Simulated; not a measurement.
# Ba2BiTe6: from a guess to a relaxed structure

The task: take a trial cell of Ba2BiTe6 to zero force and stress.

Method: DFT PBE, scalar-relativistic, plane waves, PAW.

1 further run of the same task is left out (it didn't finish).

## (1) The structure to begin with

The structure is cubic, space group Fm-3m (No. 225). Conventional cell: a = 10.468 Å, b = 10.468 Å, c = 10.468 Å, α = 90.00°, β = 90.00°, γ = 90.00°. Around Ba (site symmetry -43m) lie 12 Te at 3.70 Å. Around Bi (site symmetry m-3m) lie 6 Te at 2.51 Å. Around Te (site symmetry 4mm) lie 1 Bi at 2.51 Å.

Coordinates:

```
Ba Bi Te
1.0
     0.00000    5.23399    5.23399
     5.23399    0.00000    5.23399
     5.23399    5.23399    0.00000
Ba Bi Te
2 1 6
Direct
  0.25000 0.25000 0.25000
  0.75000 0.75000 0.75000
  0.00000 0.00000 0.00000
  0.76000 0.24000 0.24000
  0.24000 0.76000 0.24000
  0.24000 0.76000 0.76000
  0.76000 0.24000 0.76000
  0.24000 0.24000 0.76000
  0.76000 0.76000 0.24000
```

Recipe of the guess: species swapped into a database cell of Cs2PbCl6 (Fm-3m, No. 225), with Ba on the Cs sites, Bi on the Pb sites and Te on the Cl sites. The dimensions are guesses.

## (2) A first look at the guess

input.yaml reads:

```yaml
crystal:
  lattice:
    - [0.0, 5.23398693, 5.23398693]
    - [5.23398693, 0.0, 5.23398693]
    - [5.23398693, 5.23398693, 0.0]
  atoms:
    - { symbol: Ba, position: [0.25, 0.25, 0.25] }
    - { symbol: Ba, position: [0.75, 0.75, 0.75] }
    - { symbol: Bi, position: [0.0, 0.0, 0.0] }
    - { symbol: Te, position: [0.76000001, 0.23999999, 0.23999999] }
    - { symbol: Te, position: [0.23999999, 0.76000001, 0.23999999] }
    - { symbol: Te, position: [0.23999999, 0.76000001, 0.76000001] }
    - { symbol: Te, position: [0.76000001, 0.23999999, 0.76000001] }
    - { symbol: Te, position: [0.23999999, 0.23999999, 0.76000001] }
    - { symbol: Te, position: [0.76000001, 0.76000001, 0.23999999] }
basis:
  ecutwfc: 420
kpoints:
  mp_grid: { grid: [4, 4, 4] }
hamiltonian:
  xc: pbe
scf:
  occupations: { method: gaussian, width: 0.1 }
  lower_state_search: "off"
output:
  forces: true
  stress: true
  eigenvalues: true
```

On the command line:

```bash
$ dft run input.yaml --threads 1 --pin off --max-ram 2048MiB --backend cpu --events-out ev --progress --plain --runs-dir out
```

Log, cut to the lines that bear on the results:

```text
Warning: RAYON_NUM_THREADS=1 ignored (pool sized by the plan → 1); use --threads N
[...]
Pseudopotentials: kind: paw
Pseudopotential: Ba, paw, valence charge 10, recommended cutoff 420 eV (normal), Ba.paw
Pseudopotential: Bi, paw, valence charge 15, recommended cutoff 420 eV (normal), Bi.paw
Pseudopotential: Te, paw, valence charge 16, recommended cutoff 420 eV (normal), Te.paw
Functional definition: PBE
[...]
Crystal: 9 atoms, lattice volume = 286.766 Å³
Basis set: ecut = 420 eV, 5601 PW (Γ), exchange–correlation on 100×100×100 points (8 copies of the dense FFT grid, shifted against one another)
Bands: 79, of which v1, the nominal top of the filled ones, is band 66 counted from 1 (65 counted from 0)
[...]
Entropy (-TS):   -0.024670 eV (-2.741 meV/atom)
Fermi energy:    10.190111 eV
[...]
--- Forces (eV/Å), atoms counted from 1 ---
  atom   1  Ba     0.00000000     0.00000000     0.00000000
  atom   2  Ba     0.00000000    -0.00000000     0.00000000
  atom   3  Bi    -0.00000000     0.00000000     0.00000000
  atom   4  Te     6.34577200    -0.00000000     0.00000000
  atom   5  Te     0.00000000     6.34577200    -0.00000000
  atom   6  Te    -6.34577200    -0.00000000     0.00000000
  atom   7  Te    -0.00000000    -6.34577200     0.00000000
  atom   8  Te     0.00000000     0.00000000     6.34577200
[...]
--- Stress (GPa, compression-positive) ---
       18.340670      -0.000000       0.000000
       -0.000000      18.340670       0.000000
        0.000000       0.000000      18.340670
  P = ⅓ Tr σ = 18.3407 GPa (183.407 kbar)
--- Band table (eV; the first three rows and the last of 8) ---
[...]
```

Wall time 12 s (1 thread of Arm Neoverse V1, shared host); peak memory 0.59 GiB.

Read-out: pressure 18.3 GPa, largest force 6.35 eV/Å, gap on this mesh none (metal). A cheap, loose relaxation comes first.

(Part 1 of 3 ends here.)
